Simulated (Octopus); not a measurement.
# SiBr4 (SMILES Br[Si](Br)(Br)Br): a chain of runs, part 2 of 2

Octopus 16.4.

## (3) The polarisability at PZ81 LDA (scalar, in the pseudopotentials, hgh_lda potentials, box margin 3.49998 angstrom, extra states 0, frequencies ev (0) eV, grid spacing 0.189975 angstrom) (run 2)

The input, geometry.xyz:

```xyz
5

Br    -1.198808     0.110362     1.834032
Si     0.000022     0.000002    -0.000088
Br     1.838652    -1.129928     0.395132
Br    -1.155228    -1.008378    -1.569208
Br     0.515362     2.027942    -0.659868
```

Started as:

```
$ OMP_NUM_THREADS=1 octopus > em_resp.log
```

Standard output:

```text
Version                : 16.4
************************** Calculation Mode **************************
Input: [CalculationMode = em_resp]
Input: [SpinComponents = unpolarized]
******************************* Space ********************************
Octopus will run in 3 dimension(s).
Octopus will treat the system as periodic in 0 dimension(s).
Input: [AllElectronType = no]
Input: [PseudopotentialSet = hgh_lda]
Reading Coordinates from geometry.xyz
****************************** Species *******************************
  Species 'Br'
    type             : pseudopotential
    file format      : HGH
    valence charge   : 7.0
    atomic number    :  35
    form on file     : kleinman-bylander
    lmax             : 2
    llocal           : -1
    projectors per l : 3
    total projectors : 9
    application form : kleinman-bylander
    orbitals         :  4
    bound orbitals   :  4
  Species 'Si'
    type             : pseudopotential
    file format      : HGH
    valence charge   : 4.0
    atomic number    :  14
    form on file     : kleinman-bylander
    lmax             : 1
    llocal           : -1
    projectors per l : 3
    total projectors : 6
    application form : kleinman-bylander
    orbitals         :  4
    bound orbitals   :  4
***************************** Symmetries *****************************
Symmetry elements : (sigma)
Symmetry group    : Cs
Input: [CurvMethod = curv_affine]
Input: [DerivativesStencil = stencil_star]
Input: [SmearingFunction = semiconducting]
Input: [SymmetrizeDensity = no]
******************************* States *******************************
Total electronic charge  =       32.000
Number of states         =       16
States block-size        =        4
************************** Parallelization ***************************
Info: Octopus will run in *serial*
******************************** Grid ********************************
Simulation Box:
  Type = minimum
  Radius  [A] =   3.500
Main mesh:
  Spacing [A] = ( 0.190, 0.190, 0.190)    volume/point [A^3] =      0.00686
  # inner mesh =      70932
  # total mesh =     105366
  Grid Cutoff [eV] =  1041.913059    Grid Cutoff [Ry] =    76.579204
Input: [StatesPack = yes]
Input: [StatesOrthogonalization = cholesky_serial]
**************************** Theory Level ****************************
Input: [TheoryLevel = kohn_sham]
Exchange-correlation:
  Exchange
    Slater exchange (LDA)
  Correlation
    Perdew & Zunger (Modified) (LDA)
****************************** Hartree *******************************
Input: [DressedOrbitals = no]
The chosen Poisson solver is 'interpolating scaling functions'
Input: [FilterPotentials = filter_TS]
Info: Pseudopotential for Br
  Radii for localized parts:
    local part     =  0.0 A
    non-local part =  1.6 A
    orbitals       =  4.4 A
Info: Pseudopotential for Si
  Radii for localized parts:
    local part     =  1.0 A
    non-local part =  1.3 A
    orbitals       =  5.7 A
Input: [RelativisticCorrection = non_relativistic]
Input: [DFTULevel = dft_u_none]
Input: [MagneticConstrain = 0]
****************** Approximate memory requirements *******************
Mesh
  global  :       0.8 MiB
  local   :       3.2 MiB
  total   :       4.0 MiB
States
  real    :      12.9 MiB (par_kpoints + par_states + par_domains)
  complex :      25.7 MiB (par_kpoints + par_states + par_domains)
Info: Generating external potential
      done.
Input: [InteractionTiming = timing_exact]
Info: Octopus initialization completed.
Info: Starting calculation mode.
Input: [EMPerturbationType = electric]
Info: Ground-state restart information will be read from 'restart/gs'.
      Block       1 contains       4 states:       1 -       4
      Block       2 contains       4 states:       5 -       8
      Block       3 contains       4 states:       9 -      12
      Block       4 contains       4 states:      13 -      16
             Info: Reading states. 2026/12/09 at 02:54:06
          Info: States reading done. 2026/12/09 at 02:54:06
Info: Using real wavefunctions.
Info: Setting up Hamiltonian for linear response
** Warning:
**   Sternheimer equation for arbitrary occupations is under development.
**   It might not work or produce wrong results.
Input: [MixingScheme = broyden]
Info: Mixing uses    4 steps and restarts after   20 steps.
Variation of the Hamiltonian in Sternheimer equation: V_ext + hartree + fxc
Solving Sternheimer equation for linear response in unoccupied subspace only.
Sternheimer preorthogonalization: yes
Input: [Preconditioner = pre_filter]
Input: [PreconditionerFilterFactor = 0.5000]
*************************** Linear Solver ****************************
Linear Solver: Quasi-Minimal Residual, symmetric with conjugated dot product
** Warning:
[... 9 lines left out ...]
** Warning:
[... 1 line left out ...]
** Warning:
[... 1 line left out ...]
** Warning:
[... 129 lines left out ...]
Info: SCF for response converged in   14 iterations.
[... 129 lines left out ...]
Info: SCF for response converged in   14 iterations.
[... 17 lines left out ...]
    1    3            0.225259      10        0.838242E-02
[... 13 lines of this table left out ...]
SCF Residual:     0.104198E+01 (abs),     0.325619E-01 (rel)
--------------------------------------------
LR SCF Iteration:   3
Frequency:             0.000000 Eta :             0.000000
   ik  ist                norm   iters            residual
    1    1            0.224402       8        0.407098E-02
    1    2            0.222069       8        0.806686E-02
    1    3            0.247957       8        0.763834E-02
[... 13 lines of this table left out ...]
SCF Residual:     0.549913E+00 (abs),     0.171848E-01 (rel)
--------------------------------------------
LR SCF Iteration:   4
Frequency:             0.000000 Eta :             0.000000
   ik  ist                norm   iters            residual
    1    1            0.198565      10        0.339397E-02
    1    2            0.200212      10        0.405867E-02
    1    3            0.221678      10        0.413127E-02
[... 13 lines of this table left out ...]
SCF Residual:     0.134894E+00 (abs),     0.421545E-02 (rel)
--------------------------------------------
LR SCF Iteration:   5
Frequency:             0.000000 Eta :             0.000000
   ik  ist                norm   iters            residual
    1    1            0.193632      10        0.549194E-03
    1    2            0.194824      10        0.101321E-02
    1    3            0.216945      10        0.975866E-03
[... 13 lines of this table left out ...]
SCF Residual:     0.309471E-01 (abs),     0.967097E-03 (rel)
--------------------------------------------
LR SCF Iteration:   6
Frequency:             0.000000 Eta :             0.000000
   ik  ist                norm   iters            residual
    1    1            0.192859       9        0.156486E-03
    1    2            0.194292       9        0.238090E-03
    1    3            0.216088       9        0.229209E-03
[... 13 lines of this table left out ...]
SCF Residual:     0.133632E-01 (abs),     0.417599E-03 (rel)
--------------------------------------------
LR SCF Iteration:   7
Frequency:             0.000000 Eta :             0.000000
   ik  ist                norm   iters            residual
    1    1            0.192982       9        0.102447E-03
    1    2            0.194370       9        0.104573E-03
    1    3            0.216113       9        0.101159E-03
[... 13 lines of this table left out ...]
SCF Residual:     0.437120E-02 (abs),     0.136600E-03 (rel)
--------------------------------------------
LR SCF Iteration:   8
Frequency:             0.000000 Eta :             0.000000
   ik  ist                norm   iters            residual
    1    1            0.193017      10        0.120338E-04
    1    2            0.194377      10        0.290330E-04
    1    3            0.216146      10        0.276808E-04
[... 13 lines of this table left out ...]
SCF Residual:     0.164515E-02 (abs),     0.514108E-04 (rel)
--------------------------------------------
LR SCF Iteration:   9
Frequency:             0.000000 Eta :             0.000000
   ik  ist                norm   iters            residual
    1    1            0.192957       9        0.101734E-04
    1    2            0.194330       9        0.125479E-04
    1    3            0.216093       9        0.122782E-04
[... 13 lines of this table left out ...]
SCF Residual:     0.819136E-03 (abs),     0.255980E-04 (rel)
--------------------------------------------
LR SCF Iteration:  10
Frequency:             0.000000 Eta :             0.000000
   ik  ist                norm   iters            residual
    1    1            0.192960       9        0.645767E-05
    1    2            0.194335       9        0.622469E-05
    1    3            0.216104       9        0.599079E-05
[... 13 lines of this table left out ...]
SCF Residual:     0.240812E-03 (abs),     0.752536E-05 (rel)
--------------------------------------------
LR SCF Iteration:  11
Frequency:             0.000000 Eta :             0.000000
   ik  ist                norm   iters            residual
    1    1            0.192954       8        0.227650E-05
    1    2            0.194332       8        0.166673E-05
    1    3            0.216100       8        0.156820E-05
[... 13 lines of this table left out ...]
SCF Residual:     0.130451E-03 (abs),     0.407659E-05 (rel)
--------------------------------------------
LR SCF Iteration:  12
Frequency:             0.000000 Eta :             0.000000
   ik  ist                norm   iters            residual
    1    1            0.192950      10        0.829910E-06
    1    2            0.194328      10        0.943726E-06
    1    3            0.216097      10        0.896262E-06
[... 13 lines of this table left out ...]
SCF Residual:     0.285449E-04 (abs),     0.892030E-06 (rel)
--------------------------------------------
LR SCF Iteration:  13
Frequency:             0.000000 Eta :             0.000000
   ik  ist                norm   iters            residual
    1    1            0.192949       6        0.643776E-06
    1    2            0.194327       6        0.694222E-06
    1    3            0.216096       6        0.662929E-06
[... 13 lines of this table left out ...]
SCF Residual:     0.156621E-04 (abs),     0.489440E-06 (rel)
--------------------------------------------
LR SCF Iteration:  14
Frequency:             0.000000 Eta :             0.000000
   ik  ist                norm   iters            residual
    1    1            0.192949       0        0.846672E-06
    1    2            0.194327       0        0.779535E-06
    1    3            0.216096       0        0.828804E-06
[... 13 lines of this table left out ...]
SCF Residual:     0.761469E-05 (abs),     0.237959E-06 (rel)
--------------------------------------------
Info: SCF for response converged in   14 iterations.
      Total Hamiltonian applications:    2708
Info: Calculating polarizabilities.
Octopus emitted 3 warnings.
Octopus used 2 experimental features:
  Since you used one or more experimental features, results are likely
  wrong and should not  be considered as valid scientific data.  Check
  or contact the octopus developers for details.
```

Wall time 1.8 min (1 thread of Intel Xeon at 2.50GHz (Skylake/Cascade Lake), shared host); peak memory 0.14 GiB.

## (4) What came out

This closing draws on all 2 parts.

| quantity | value |
| --- | --- |
| run 1, PZ81 LDA: total energy | -58.00689 Eh |
| run 1, PZ81 LDA: dipole moment | 0.00 D |
| run 1, PZ81 LDA: HOMO energy | -7.42 eV |
| run 1, PZ81 LDA: largest force on an atom | 0.334 eV/Å |
| run 2, PZ81 LDA: mean static polarisability | 108.3 bohr³ |

**Reading.** The largest force (run 1, PZ81 LDA) is 0.33 eV/Å: the shape isn't a stationary point for this species at this level.
